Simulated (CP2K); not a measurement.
# How the settings of CP2K move a run on MgSiSb₂

Simulated with CP2K 2026.2. This is a test of settings. The cell was built from a prototype and was relaxed with r2SCAN in plane waves (unnamed code). It may be hypothetical. All runs are without spin polarisation.

Space group P-4m2 (No. 115), tetragonal; a = 4.303 Å, c = 6.526 Å in the conventional setting, 30.21 Å³ an atom. Mg is surrounded by 4 Sb at 2.77 Å; Sb is surrounded by 2 Si at 2.63 Å and 2 Mg at 2.77 Å; Si is surrounded by 4 Sb at 2.63 Å.

The base run uses PBE in the SZV-MOLOPT-SR basis.

```
&GLOBAL
 PROJECT run
 RUN_TYPE ENERGY_FORCE
 PRINT_LEVEL LOW
&END GLOBAL
&FORCE_EVAL
 METHOD QS
 STRESS_TENSOR ANALYTICAL
 &DFT
  BASIS_SET_FILE_NAME BASIS_MOLOPT
  POTENTIAL_FILE_NAME GTH_POTENTIALS
  &QS
   EXTRAPOLATION USE_GUESS
  &END QS
  &MGRID
   CUTOFF 700
   REL_CUTOFF 50
  &END MGRID
  &XC
   &XC_FUNCTIONAL PBE
   &END XC_FUNCTIONAL
  &END XC
  &KPOINTS
   SCHEME MONKHORST-PACK 5 5 3
   SYMMETRY F
   FULL_GRID F
  &END KPOINTS
  &SCF
   ADDED_MOS 10
   EPS_SCF 1e-6
   MAX_SCF 80
   &DIAGONALIZATION
   &END DIAGONALIZATION
   &MIXING
    METHOD BROYDEN_MIXING
    ALPHA 0.3
   &END MIXING
   &SMEAR
    METHOD FERMI_DIRAC
    ELECTRONIC_TEMPERATURE [K] 232
   &END SMEAR
   &PRINT
    &ITERATION_INFO
    &END ITERATION_INFO
   &END PRINT
  &END SCF
  &PRINT
   &BAND_STRUCTURE
    FILE_NAME bands.bs
    ADDED_MOS 6
    &KPOINT_SET
     UNITS B_VECTOR
     SPECIAL_POINT 0.00000000 0.00000000 0.00000000
     NPOINTS 0
    &END KPOINT_SET
    &KPOINT_SET
     UNITS B_VECTOR
     SPECIAL_POINT 0.00000000 0.50000000 0.00000000
     NPOINTS 0
    &END KPOINT_SET
    &KPOINT_SET
     UNITS B_VECTOR
     SPECIAL_POINT 0.50000000 0.50000000 0.00000000
     NPOINTS 0
    &END KPOINT_SET
    &KPOINT_SET
     UNITS B_VECTOR
     SPECIAL_POINT 0.00000000 0.00000000 0.50000000
     NPOINTS 0
    &END KPOINT_SET
    &KPOINT_SET
     UNITS B_VECTOR
     SPECIAL_POINT 0.00000000 0.50000000 0.50000000
     NPOINTS 0
    &END KPOINT_SET
    &KPOINT_SET
     UNITS B_VECTOR
     SPECIAL_POINT 0.50000000 0.50000000 0.50000000
     NPOINTS 0
    &END KPOINT_SET
    &KPOINT_SET
     UNITS B_VECTOR
     SPECIAL_POINT 0.00000000 0.05000000 0.00000000
     NPOINTS 0
    &END KPOINT_SET
    &KPOINT_SET
     UNITS B_VECTOR
     SPECIAL_POINT 0.00000000 0.45000000 0.50000000
     NPOINTS 0
    &END KPOINT_SET
   &END BAND_STRUCTURE
  &END PRINT
 &END DFT
 &SUBSYS
  &CELL
   A 4.30331351 0.00000000 0.00000000
   B 0.00000000 4.30331351 0.00000000
   C 0.00000000 0.00000000 6.52617392
  &END CELL
  &COORD
   SCALED
   Mg -0.00000000 0.00000000 -0.00000000
   Sb 0.00000000 0.50000000 0.26840304
   Si 0.50000000 0.50000000 0.50000000
   Sb 0.50000000 0.00000000 0.73159696
  &END COORD
  &KIND Mg
   BASIS_SET SZV-MOLOPT-SR-GTH
   POTENTIAL GTH-PBE
  &END KIND
  &KIND Sb
   BASIS_SET SZV-MOLOPT-SR-GTH
   POTENTIAL GTH-PBE
  &END KIND
  &KIND Si
   BASIS_SET SZV-MOLOPT-SR-GTH
   POTENTIAL GTH-PBE
  &END KIND
 &END SUBSYS
 &PRINT
  &STRESS_TENSOR
  &END STRESS_TENSOR
  &FORCES
  &END FORCES
 &END PRINT
&END FORCE_EVAL
```

Command: `cp2k.psmp -i run.inp`. It took 5.1 s on 2 threads of Arm Neoverse V2 (shared host), peak memory 0.43 GiB.

It converged with no gap at the points read and a pressure of 3.42 GPa (positive in compression). Pressures on CP2K's grid carry noise of some tenths of a GPa.

Each further run moved one setting: ELECTRONIC_TEMPERATURE (smearing temperature in K); KPOINTS (Monkhorst-Pack mesh); XC_FUNCTIONAL (functional, with the PBE potentials kept); REL_CUTOFF (grid cutoff relative to the Gaussians, in Ry); CUTOFF (density grid cutoff in Ry). Changes are from the base run, which isn't itself converged in every setting; energies of another Hamiltonian, functional, basis or charge aren't compared, and those at a high electronic temperature are mostly its entropy term. CP2K's gap is over the listed points.

```json
{"setting": "ELECTRONIC_TEMPERATURE = 3000", "how it ended": "converged", "gap change (eV)": "0.00", "energy change (meV/atom)": "-13.4", "pressure change (GPa)": "0.28", "time (s)": "4.7"}
{"setting": "KPOINTS = 3x3x3", "how it ended": "converged", "gap change (eV)": "0.00", "energy change (meV/atom)": "60.6", "pressure change (GPa)": "0.62", "time (s)": "4.8"}
{"setting": "XC_FUNCTIONAL = BLYP", "how it ended": "converged", "gap change (eV)": "0.00", "energy change (meV/atom)": "–", "pressure change (GPa)": "0.60", "time (s)": "4.6"}
{"setting": "REL_CUTOFF = 30", "how it ended": "converged", "gap change (eV)": "0.00", "energy change (meV/atom)": "0.2", "pressure change (GPa)": "-0.01", "time (s)": "4.7"}
{"setting": "CUTOFF = 120", "how it ended": "converged", "gap change (eV)": "0.00", "energy change (meV/atom)": "20270.0", "pressure change (GPa)": "-289.53", "time (s)": "2.2"}
{"setting": "ELECTRONIC_TEMPERATURE = 20000 (poor on purpose)", "how it ended": "converged", "gap change (eV)": "0.23", "energy change (meV/atom)": "-1416.9", "pressure change (GPa)": "11.55", "time (s)": "5.7"}
```

REL_CUTOFF = 30 changes nothing that matters here.

Spin-orbit coupling is left out, which matters wherever the heavy atoms make up the band edges.
